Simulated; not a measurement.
# ScBi: how the settings move a single-point run

Question: which choices in the input matter for ScBi?

Computed with an electronic-structure code (reference: DFT, r2SCAN, plane waves, PAW, unless a step's input says otherwise).

1 further run of the same task is left out (it didn't finish).

## 1. The structure to begin with

The structure is cubic, space group Fm-3m (No. 225). Conventional cell: a = 6.014 Å, b = 6.014 Å, c = 6.014 Å, α = 90.00°, β = 90.00°, γ = 90.00°. Sc (site symmetry m-3m) is surrounded by 6 Bi at 3.01 Å. Around Bi (site symmetry m-3m) lie 6 Sc at 3.01 Å.

Structure file:

```
Sc Bi
1.0
     0.00000    3.00691    3.00691
     3.00691    0.00000    3.00691
     3.00691    3.00691    0.00000
Sc Bi
1 1
Direct
  0.00000 0.00000 0.00000
  0.50000 0.50000 0.50000
```

## 2. Reference

Contents of input.yaml:

```yaml
crystal:
  lattice:
    - [0.0, 3.0069059554, 3.0069059554]
    - [3.0069059554, 0.0, 3.0069059554]
    - [3.0069059554, 3.0069059554, 0.0]
  atoms:
    - { symbol: Sc, position: [0.0, 0.0, 0.0] }
    - { symbol: Bi, position: [0.5, 0.5, 0.5] }
kpoints:
  mp_grid: { grid: [6, 6, 6] }
hamiltonian:
  xc: r2scan
scf:
  occupations: { method: fermi_dirac, width: 0.02 }
  n_extra_bands: 4
output:
  forces: true
  stress: true
  eigenvalues: true
  write_density: true
  write_potential: true
  elf: true
  volumetric_format: npy
```

Run with:

```console
dft run input.yaml --threads 4 --pin off --max-ram 3686MiB --backend cpu --events-out ev --progress --plain --runs-dir out
```

The main lines of its log:

```text
[...]
Basis set: ecut = 500 eV, 1411 PW (Γ), exchange–correlation on 128×128×128 points (64 copies of the dense FFT grid, shifted against one another)
[...]
k-points: 16 of 216
[...]
SCF iter   1: F=—  HF=-14553.341793 eV  |F-HF|=—  |Δ(HF+E_count)|=         —  Δρ=1.39e-2  dr2=1.88e-1  dr2_τ=8.22e-3  ethr=1.77e-3  ⟨swp⟩=5.5  Hψ=1182  notcnv=0
preconditioner: auto → none  [insulator: Δε(μ)=0.253 eV  Ē_g=6.738 eV  σ=0.020 eV  W_gap=1.00  n_scr=14 (ndim 8)  ℏωp=14.2 eV  f_vac=0.000  D(μ)=0.01/eV (n_scr^D=0)  ε∞_Penn≈5.5]
SCF iter   2: F=—  HF=-14553.369079 eV  |F-HF|=—  |Δ(HF+E_count)|=   2.73e-2  Δρ=1.06e-2  dr2=1.01e-1  dr2_τ=7.79e-3  ethr=7.21e-4  ⟨swp⟩=3.0  Hψ=675  notcnv=0  defer=2
[...]
SCF iter   7: F=—  HF=-14553.346274 eV  |F-HF|=—  |Δ(HF+E_count)|=   2.05e-5  Δρ=7.92e-6  dr2=4.14e-8  dr2_τ=2.01e-9  ethr=3.85e-10  ⟨swp⟩=8.6  Hψ=2154  notcnv=0
SCF iter   8: F=-14553.346274 eV  HF=-14553.346274 eV  |F-HF|=1.09e-10  |Δ(HF+E_count)|=   1.39e-8  Δρ=1.06e-6  dr2=7.85e-10  dr2_τ=2.37e-11  ethr=1.59e-10  ⟨swp⟩=5.9  Hψ=1526  notcnv=0
[...]
SCF converged after 8 iterations
Free energy (F): -14553.346274 eV
[...]
E sigma→0 (E₀):  -14553.346240 eV
[...]
Fermi energy:    10.750223 eV
[...]
  P = ⅓ Tr σ = -0.0097 GPa (-0.097 kbar)
[...]
```

Wall time 2.7 s (4 threads of Arm Neoverse N1, shared host); peak memory 0.48 GiB.

## 3. The same system, input altered

input.yaml, as its differences from that of step 2:

```diff
@@ -15,2 +15,4 @@
   n_extra_bands: 4
+  convergence: { dr2_threshold: 0.0001 }
+  max_iter: 89
 output:
@@ -19,5 +21 @@
   eigenvalues: true
-  write_density: true
-  write_potential: true
-  elf: true
-  volumetric_format: npy
```

Run with:

```console
dft run input.yaml --threads 4 --pin off --max-ram 3686MiB --backend cpu --events-out ev --progress --plain --runs-dir out
```

The program printed, cut to the lines that bear on the results:

```text
Warning: scf.convergence.dr2_threshold = 1e-4 eV is looser than this run's default, which is 1e-7 eV or tighter. The error in the forces grows as the threshold's square root, so leave the key out unless less accurate forces are enough
Warning: output.stress: scf.convergence.dr2_threshold = 1e-4 eV is looser than the 2e-10 eV advised for a printed stress (1e-10 eV for each atom of the cell: 2). What an SCF threshold leaves in a stress goes as its square root, and in the free energy as the threshold itself, and one [...]
Warning: RAYON_NUM_THREADS=4 ignored (pool sized by the plan → 4); use --threads N
scf.n_extra_bands = 4 over 13 filled bands (N_el = 26.0): the run solves 17 bands
[...]
Pseudopotentials: kind: paw
Pseudopotential: Sc, paw, valence charge 11, recommended cutoff 500 eV (meta_gga), Sc.paw
Pseudopotential: Bi, paw, valence charge 15, recommended cutoff 500 eV (meta_gga), Bi.paw
Functional definition: r2SCAN
[...]
Crystal: 2 atoms, lattice volume = 54.374 Å³
Basis set: ecut = 500 eV, 1411 PW (Γ), exchange–correlation on 128×128×128 points (64 copies of the dense FFT grid, shifted against one another)
Bands: 17, of which v1, the nominal top of the filled ones, is band 13 counted from 1 (12 counted from 0)
Symmetry: 48 space group operations
Space group: Fm-3m (ITA 225), of the structure as read, at distance tolerance 3.8e-5 Å
k-points: 16 of 216
[...]
SCF iter   1: F=—  HF=-14553.341793 eV  |F-HF|=—  |Δ(HF+E_count)|=         —  Δρ=1.39e-2  dr2=1.88e-1  dr2_τ=8.22e-3  ethr=1.77e-3  ⟨swp⟩=5.5  Hψ=1182  notcnv=0
[...]
SCF iter   6: F=-14553.346273 eV  HF=-14553.346275 eV  |F-HF|=1.95e-6  |Δ(HF+E_count)|=   6.07e-5  Δρ=6.93e-5  dr2=2.75e-6  dr2_τ=9.74e-8  ethr=3.85e-7  ⟨swp⟩=5.2  Hψ=1378  notcnv=0
[...]
SCF converged after 6 iterations
Free energy (F): -14553.346273 eV
[...]
E sigma→0 (E₀):  -14553.346239 eV
Entropy (-TS):   -0.000068 eV (-0.034 meV/atom)
Fermi energy:    10.749778 eV
[...]
--- Forces (eV/Å), atoms counted from 1 ---
  atom   1  Sc    -0.00000000     0.00000000    -0.00000000
  atom   2  Bi     0.00000000     0.00000000     0.00000000
[...]
--- Stress (GPa, compression-positive) ---
       -0.013505      -0.000000       0.000000
       -0.000000      -0.013505      -0.000000
        0.000000      -0.000000      -0.013505
  P = ⅓ Tr σ = -0.0135 GPa (-0.135 kbar)
--- Band table (eV; the first three rows and the last of 16) ---
  k-point 0: bands = ["-41.6043", "-19.2288", "-19.2288", "-19.2288", "-11.9899", "-11.9899", "-11.9284", "-11.9284", "-11.9284", "-1.3233", "11.7232", "11.7232", "11.7232", "11.9486", "11.9486", "12.0021", "12.0021"]
[...]
```

Run time: 2 s. Hardware: 4 threads of Arm Neoverse N1, shared host; peak memory 0.46 GiB.

## 4. Checking the result

This run ends as converged, with warnings (force scf threshold loose, stress scf threshold loose). Its log warns: «scf.convergence.dr2_threshold = 1e-4 eV is looser than this run's default, which is 1e-7 eV or tighter. The error in the forces grows as the threshold's square root ...»

In the input, scf.convergence.dr2_threshold is 0.0001. The threshold is looser than the default, so the loop may stop short of self-consistency.

The way back: delete scf.convergence.dr2_threshold (the default then holds).

Same state: the changed convergence setting leaves the energy within 0.5 meV/atom.

## 5. Changing settings: dr2_threshold 1.0e-12

input.yaml, as its differences from that of step 2:

```diff
@@ -15,2 +15,4 @@
   n_extra_bands: 4
+  convergence: { dr2_threshold: 1.0e-12 }
+  max_iter: 64
 output:
@@ -19,5 +21 @@
   eigenvalues: true
-  write_density: true
-  write_potential: true
-  elf: true
-  volumetric_format: npy
```

Run with:

```console
dft run input.yaml --threads 4 --pin off --max-ram 3686MiB --backend cpu --events-out ev --progress --plain --runs-dir out
```

The program printed, cut to the lines that bear on the results:

```text
Warning: RAYON_NUM_THREADS=4 ignored (pool sized by the plan → 4); use --threads N
scf.n_extra_bands = 4 over 13 filled bands (N_el = 26.0): the run solves 17 bands
[...]
Pseudopotentials: kind: paw
Pseudopotential: Sc, paw, valence charge 11, recommended cutoff 500 eV (meta_gga), Sc.paw
Pseudopotential: Bi, paw, valence charge 15, recommended cutoff 500 eV (meta_gga), Bi.paw
Functional definition: r2SCAN
[...]
Crystal: 2 atoms, lattice volume = 54.374 Å³
Basis set: ecut = 500 eV, 1411 PW (Γ), exchange–correlation on 128×128×128 points (64 copies of the dense FFT grid, shifted against one another)
Bands: 17, of which v1, the nominal top of the filled ones, is band 13 counted from 1 (12 counted from 0)
Symmetry: 48 space group operations
Space group: Fm-3m (ITA 225), of the structure as read, at distance tolerance 3.8e-5 Å
k-points: 16 of 216
[...]
SCF iter  10: F=-14553.346274 eV  HF=-14553.346274 eV  |F-HF|=1.09e-11  |Δ(HF+E_count)|=    0.00e0  Δρ=1.39e-8  dr2=1.35e-13  dr2_τ=3.49e-15  ethr=1.00e-12  ⟨swp⟩=6.2  Hψ=1199  notcnv=0
[...]
SCF converged after 10 iterations
Free energy (F): -14553.346274 eV
[...]
E sigma→0 (E₀):  -14553.346240 eV
Entropy (-TS):   -0.000068 eV (-0.034 meV/atom)
Fermi energy:    10.750224 eV
[...]
--- Forces (eV/Å), atoms counted from 1 ---
  atom   1  Sc    -0.00000000     0.00000000    -0.00000000
  atom   2  Bi     0.00000000    -0.00000000     0.00000000
[...]
--- Stress (GPa, compression-positive) ---
       -0.009650      -0.000000       0.000000
       -0.000000      -0.009650      -0.000000
        0.000000      -0.000000      -0.009650
  P = ⅓ Tr σ = -0.0097 GPa (-0.097 kbar)
--- Band table (eV; the first three rows and the last of 16) ---
  k-point 0: bands = ["-41.6022", "-19.2268", "-19.2268", "-19.2268", "-11.9892", "-11.9892", "-11.9277", "-11.9277", "-11.9277", "-1.3234", "11.7241", "11.7241", "11.7241", "11.9498", "11.9498", "12.0022", "12.0022"]
[...]
```

Run time: 2.4 s. Hardware: 4 threads of Arm Neoverse N1, shared host; peak memory 0.47 GiB.

The changed convergence setting doesn't alter the result here (within 0.5 meV/atom).

## 6. Changed: ecutwfc 900

input.yaml, as its differences from that of step 2:

```diff
@@ -19,5 +19,3 @@
   eigenvalues: true
-  write_density: true
-  write_potential: true
-  elf: true
-  volumetric_format: npy
+basis:
+  ecutwfc: 900
```

Run with:

```console
dft run input.yaml --threads 4 --pin off --max-ram 3686MiB --backend cpu --events-out ev --progress --plain --runs-dir out
```

The program printed, cut to the lines that bear on the results:

```text
Warning: RAYON_NUM_THREADS=4 ignored (pool sized by the plan → 4); use --threads N
scf.n_extra_bands = 4 over 13 filled bands (N_el = 26.0): the run solves 17 bands
[...]
Pseudopotentials: kind: paw
Pseudopotential: Sc, paw, valence charge 11, recommended cutoff 500 eV (meta_gga), Sc.paw
Pseudopotential: Bi, paw, valence charge 15, recommended cutoff 500 eV (meta_gga), Bi.paw
Functional definition: r2SCAN
[...]
Crystal: 2 atoms, lattice volume = 54.374 Å³
Basis set: ecut = 900 eV, 3383 PW (Γ), exchange–correlation on 180×180×180 points (64 copies of the dense FFT grid, shifted against one another)
Bands: 17, of which v1, the nominal top of the filled ones, is band 13 counted from 1 (12 counted from 0)
Symmetry: 48 space group operations
Space group: Fm-3m (ITA 225), of the structure as read, at distance tolerance 3.8e-5 Å
k-points: 16 of 216
[...]
SCF iter   8: F=-14553.351345 eV  HF=-14553.351345 eV  |F-HF|=1.49e-10  |Δ(HF+E_count)|=   1.50e-8  Δρ=1.12e-6  dr2=8.90e-10  dr2_τ=3.02e-11  ethr=1.52e-10  ⟨swp⟩=2.0  Hψ=874  notcnv=0
[...]
SCF converged after 8 iterations
Free energy (F): -14553.351345 eV
[...]
E sigma→0 (E₀):  -14553.351311 eV
Entropy (-TS):   -0.000068 eV (-0.034 meV/atom)
Fermi energy:    10.750042 eV
[...]
--- Forces (eV/Å), atoms counted from 1 ---
  atom   1  Sc    -0.00000000     0.00000000    -0.00000000
  atom   2  Bi     0.00000000    -0.00000000    -0.00000000
[...]
--- Stress (GPa, compression-positive) ---
       -0.016179       0.000000       0.000000
        0.000000      -0.016179       0.000000
        0.000000       0.000000      -0.016179
  P = ⅓ Tr σ = -0.0162 GPa (-0.162 kbar)
--- Band table (eV; the first three rows and the last of 16) ---
  k-point 0: bands = ["-41.6035", "-19.2276", "-19.2276", "-19.2276", "-11.9896", "-11.9896", "-11.9281", "-11.9281", "-11.9281", "-1.3235", "11.7240", "11.7240", "11.7240", "11.9499", "11.9499", "12.0017", "12.0017"]
[...]
```

It took 4.1 s on 4 threads of Arm Neoverse N1, shared host; peak memory 0.8 GiB.

Changing the cutoff moves the energy by -2.5 meV/atom. More plane waves (900 against 500 eV) lower the energy, so the reference carries about that much basis error.

## 7. Changed: ecutwfc 250

input.yaml, as its differences from that of step 2:

```diff
@@ -19,5 +19,3 @@
   eigenvalues: true
-  write_density: true
-  write_potential: true
-  elf: true
-  volumetric_format: npy
+basis:
+  ecutwfc: 250
```

Run with:

```console
dft run input.yaml --threads 4 --pin off --max-ram 3686MiB --backend cpu --events-out ev --progress --plain --runs-dir out
```

The program printed, cut to the lines that bear on the results:

```text
Warning: basis.ecutwfc = 250 eV is below the records' recommended 500 eV, and the density's cutoff is lower with it unless basis.ecutrho_ratio is high enough to keep the records' density cutoff: compare with a run at a higher cutoff
Warning: RAYON_NUM_THREADS=4 ignored (pool sized by the plan → 4); use --threads N
scf.n_extra_bands = 4 over 13 filled bands (N_el = 26.0): the run solves 17 bands
[...]
Pseudopotentials: kind: paw
Pseudopotential: Sc, paw, valence charge 11, recommended cutoff 500 eV (meta_gga), Sc.paw
Pseudopotential: Bi, paw, valence charge 15, recommended cutoff 500 eV (meta_gga), Bi.paw
Functional definition: r2SCAN
[...]
Crystal: 2 atoms, lattice volume = 54.374 Å³
Basis set: ecut = 250 eV, 531 PW (Γ), exchange–correlation on 96×96×96 points (64 copies of the dense FFT grid, shifted against one another)
Bands: 17, of which v1, the nominal top of the filled ones, is band 13 counted from 1 (12 counted from 0)
Symmetry: 48 space group operations
[...]
k-points: 16 of 216
[...]
SCF iter   1: F=—  HF=-14551.813875 eV  |F-HF|=—  |Δ(HF+E_count)|=         —  Δρ=1.96e-2  dr2=2.07e-1  dr2_τ=4.10e-2  ethr=1.77e-3  ⟨swp⟩=5.2  Hψ=1125  notcnv=0
[...]
SCF iter   7: F=-14551.828619 eV  HF=-14551.828619 eV  |F-HF|=3.58e-10  |Δ(HF+E_count)|=   9.97e-8  Δρ=2.21e-6  dr2=2.56e-9  dr2_τ=9.75e-11  ethr=3.85e-10  ⟨swp⟩=4.8  Hψ=934  notcnv=0
[...]
SCF converged after 7 iterations
Free energy (F): -14551.828619 eV
[...]
E sigma→0 (E₀):  -14551.828548 eV
Entropy (-TS):   -0.000142 eV (-0.071 meV/atom)
Fermi energy:    10.784645 eV
[...]
--- Forces (eV/Å), atoms counted from 1 ---
  atom   1  Sc    -0.00000000     0.00000000    -0.00000000
  atom   2  Bi     0.00000000     0.00000000     0.00000000
[...]
--- Stress (GPa, compression-positive) ---
        0.047828       0.000000      -0.000000
        0.000000       0.047828      -0.000000
       -0.000000       0.000000       0.047828
  P = ⅓ Tr σ = 0.0478 GPa (0.478 kbar)
--- Band table (eV; the first three rows and the last of 16) ---
  k-point 0: bands = ["-41.6633", "-19.2632", "-19.2632", "-19.2632", "-12.2024", "-12.2024", "-12.1573", "-12.1573", "-12.1573", "-1.3470", "11.7228", "11.7228", "11.7228", "11.9461", "11.9461", "12.0322", "12.0322"]
[...]
```

Wall time 1.1 s (4 threads of Arm Neoverse N1, shared host); peak memory 0.35 GiB.

Changing the cutoff moves the energy by +758.8 meV/atom. The lower cutoff gives the higher energy: the smaller basis describes the state less well. The log warns that the cutoff is under what these potentials recommend, so the shift is basis error.

## 8. Changing settings: ecutwfc 750

input.yaml, as its differences from that of step 2:

```diff
@@ -19,5 +19,3 @@
   eigenvalues: true
-  write_density: true
-  write_potential: true
-  elf: true
-  volumetric_format: npy
+basis:
+  ecutwfc: 750
```

Run with:

```console
dft run input.yaml --threads 4 --pin off --max-ram 3686MiB --backend cpu --events-out ev --progress --plain --runs-dir out
```

The program printed, cut to the lines that bear on the results:

```text
Warning: RAYON_NUM_THREADS=4 ignored (pool sized by the plan → 4); use --threads N
scf.n_extra_bands = 4 over 13 filled bands (N_el = 26.0): the run solves 17 bands
[...]
Pseudopotentials: kind: paw
Pseudopotential: Sc, paw, valence charge 11, recommended cutoff 500 eV (meta_gga), Sc.paw
Pseudopotential: Bi, paw, valence charge 15, recommended cutoff 500 eV (meta_gga), Bi.paw
Functional definition: r2SCAN
[...]
Crystal: 2 atoms, lattice volume = 54.374 Å³
Basis set: ecut = 750 eV, 2637 PW (Γ), exchange–correlation on 160×160×160 points (64 copies of the dense FFT grid, shifted against one another)
Bands: 17, of which v1, the nominal top of the filled ones, is band 13 counted from 1 (12 counted from 0)
Symmetry: 48 space group operations
Space group: Fm-3m (ITA 225), of the structure as read, at distance tolerance 3.8e-5 Å
k-points: 16 of 216
[...]
SCF iter   8: F=-14553.350425 eV  HF=-14553.350425 eV  |F-HF|=1.24e-10  |Δ(HF+E_count)|=   1.50e-8  Δρ=1.17e-6  dr2=9.70e-10  dr2_τ=3.11e-11  ethr=1.58e-10  ⟨swp⟩=2.0  Hψ=874  notcnv=0
[...]
SCF converged after 8 iterations
Free energy (F): -14553.350425 eV
[...]
E sigma→0 (E₀):  -14553.350391 eV
Entropy (-TS):   -0.000068 eV (-0.034 meV/atom)
Fermi energy:    10.750029 eV
[...]
--- Forces (eV/Å), atoms counted from 1 ---
  atom   1  Sc    -0.00000000    -0.00000000    -0.00000000
  atom   2  Bi     0.00000000    -0.00000000     0.00000000
[...]
--- Stress (GPa, compression-positive) ---
       -0.016681       0.000000      -0.000000
       -0.000000      -0.016681      -0.000000
       -0.000000       0.000000      -0.016681
  P = ⅓ Tr σ = -0.0167 GPa (-0.167 kbar)
--- Band table (eV; the first three rows and the last of 16) ---
  k-point 0: bands = ["-41.6033", "-19.2276", "-19.2276", "-19.2276", "-11.9897", "-11.9897", "-11.9282", "-11.9282", "-11.9282", "-1.3235", "11.7239", "11.7239", "11.7239", "11.9499", "11.9499", "12.0018", "12.0018"]
[...]
```

It took 3.3 s on 4 threads of Arm Neoverse N1, shared host; peak memory 0.64 GiB.

Changing the cutoff moves the energy by -2.1 meV/atom. More plane waves (750 against 500 eV) lower the energy, so the reference carries about that much basis error.

## 9. Changing settings: occupations.method gaussian, occupations.width 0.05

input.yaml, as its differences from that of step 2:

```diff
@@ -13,3 +13,3 @@
 scf:
-  occupations: { method: fermi_dirac, width: 0.02 }
+  occupations: { method: gaussian, width: 0.05 }
   n_extra_bands: 4
@@ -19,5 +19 @@
   eigenvalues: true
-  write_density: true
-  write_potential: true
-  elf: true
-  volumetric_format: npy
```

Run with:

```console
dft run input.yaml --threads 4 --pin off --max-ram 3686MiB --backend cpu --events-out ev --progress --plain --runs-dir out
```

The program printed, cut to the lines that bear on the results:

```text
Warning: RAYON_NUM_THREADS=4 ignored (pool sized by the plan → 4); use --threads N
scf.n_extra_bands = 4 over 13 filled bands (N_el = 26.0): the run solves 17 bands
[...]
Pseudopotentials: kind: paw
Pseudopotential: Sc, paw, valence charge 11, recommended cutoff 500 eV (meta_gga), Sc.paw
Pseudopotential: Bi, paw, valence charge 15, recommended cutoff 500 eV (meta_gga), Bi.paw
Functional definition: r2SCAN
[...]
Crystal: 2 atoms, lattice volume = 54.374 Å³
Basis set: ecut = 500 eV, 1411 PW (Γ), exchange–correlation on 128×128×128 points (64 copies of the dense FFT grid, shifted against one another)
Bands: 17, of which v1, the nominal top of the filled ones, is band 13 counted from 1 (12 counted from 0)
Symmetry: 48 space group operations
Space group: Fm-3m (ITA 225), of the structure as read, at distance tolerance 3.8e-5 Å
k-points: 16 of 216
[...]
SCF iter   8: F=-14553.346265 eV  HF=-14553.346265 eV  |F-HF|=1.07e-10  |Δ(HF+E_count)|=   1.47e-8  Δρ=1.10e-6  dr2=8.40e-10  dr2_τ=2.51e-11  ethr=1.60e-10  ⟨swp⟩=2.0  Hψ=874  notcnv=0
[...]
SCF converged after 8 iterations
Free energy (F): -14553.346265 eV
[...]
E sigma→0 (E₀):  -14553.346260 eV
Entropy (-TS):   -0.000010 eV (-0.005 meV/atom)
Fermi energy:    10.745601 eV
[...]
--- Forces (eV/Å), atoms counted from 1 ---
  atom   1  Sc    -0.00000000     0.00000000     0.00000000
  atom   2  Bi     0.00000000    -0.00000000    -0.00000000
[...]
--- Stress (GPa, compression-positive) ---
       -0.009183       0.000000       0.000000
        0.000000      -0.009183       0.000000
        0.000000      -0.000000      -0.009183
  P = ⅓ Tr σ = -0.0092 GPa (-0.092 kbar)
--- Band table (eV; the first three rows and the last of 16) ---
  k-point 0: bands = ["-41.6023", "-19.2270", "-19.2270", "-19.2270", "-11.9891", "-11.9891", "-11.9276", "-11.9276", "-11.9276", "-1.3233", "11.7241", "11.7241", "11.7241", "11.9497", "11.9497", "12.0022", "12.0022"]
[...]
```

Wall time 2.2 s (4 threads of Arm Neoverse N1, shared host); peak memory 0.47 GiB.

Changing the smearing leaves the energy as it was (0.0 meV/atom).

## 10. Comparison

```
                                                   run     ending       energy change  pressure (GPa)  gap (eV)  force (eV/Å)  cycles   time
                                             reference  converged                   0             0.0      0.00          0.00       8  2.7 s
                               1: dr2_threshold 0.0001  converged        0.0 meV/atom             0.0      0.00          0.00       6    2 s
                              2: dr2_threshold 1.0e-12  converged        0.0 meV/atom             0.0      0.00          0.00      10  2.4 s
                                        3: ecutwfc 900  converged       -2.5 meV/atom             0.0      0.00          0.00       8  4.1 s
                                        4: ecutwfc 250  converged     +758.8 meV/atom             0.0      0.00          0.00       7  1.1 s
                                        5: ecutwfc 750  converged       -2.1 meV/atom             0.0      0.00          0.00       8  3.3 s
6: occupations.method gaussian, occupations.width 0.05  converged  0.0 meV/atom (σ→0)             0.0      0.00          0.00       8  2.2 s
```

Times don't compare one to one where runs were asked for different outputs or read a saved state (see the inputs); cycles may leave out searches for a lower state.

Residual by cycle in the longest SCF loop of each run; runs are numbered as in the table. The quantity is the density residual dr2, in eV.

```
cycle  reference    run 1    run 2    run 3    run 4    run 5    run 6
    1      0.188    0.188    0.188    0.188    0.207    0.188    0.187
    2      0.101    0.101    0.101    0.101    0.102    0.101    0.101
    3     0.0017   0.0017   0.0017  0.00174  0.00359  0.00173   0.0017
    4    0.00327  0.00327  0.00327  0.00322   4.2e-4  0.00325   0.0033
    5     3.7e-4   3.7e-4   3.7e-4   3.5e-4   9.4e-6   3.4e-4   3.6e-4
    6     2.8e-6   2.7e-6   2.8e-6   3.1e-6   1.4e-7   3.0e-6   2.7e-6
    7     4.1e-8        -   4.1e-8   3.9e-8   2.6e-9   4.1e-8   4.2e-8
    8    7.8e-10        -  8.9e-10  8.9e-10        -  9.7e-10  8.4e-10
    9          -        -  7.5e-12        -        -        -        -
   10          -        -  1.4e-13        -        -        -        -
```

**Reading.** Run 4 ran under the cutoff that the potentials recommend, as the log warns, so basis error is mixed into its values, and swamps them where the cutoff is far short. Of the variants the dearest is «ecutwfc 900» (4.1 s), the cheapest «ecutwfc 250» (1.1 s), on a shared host.
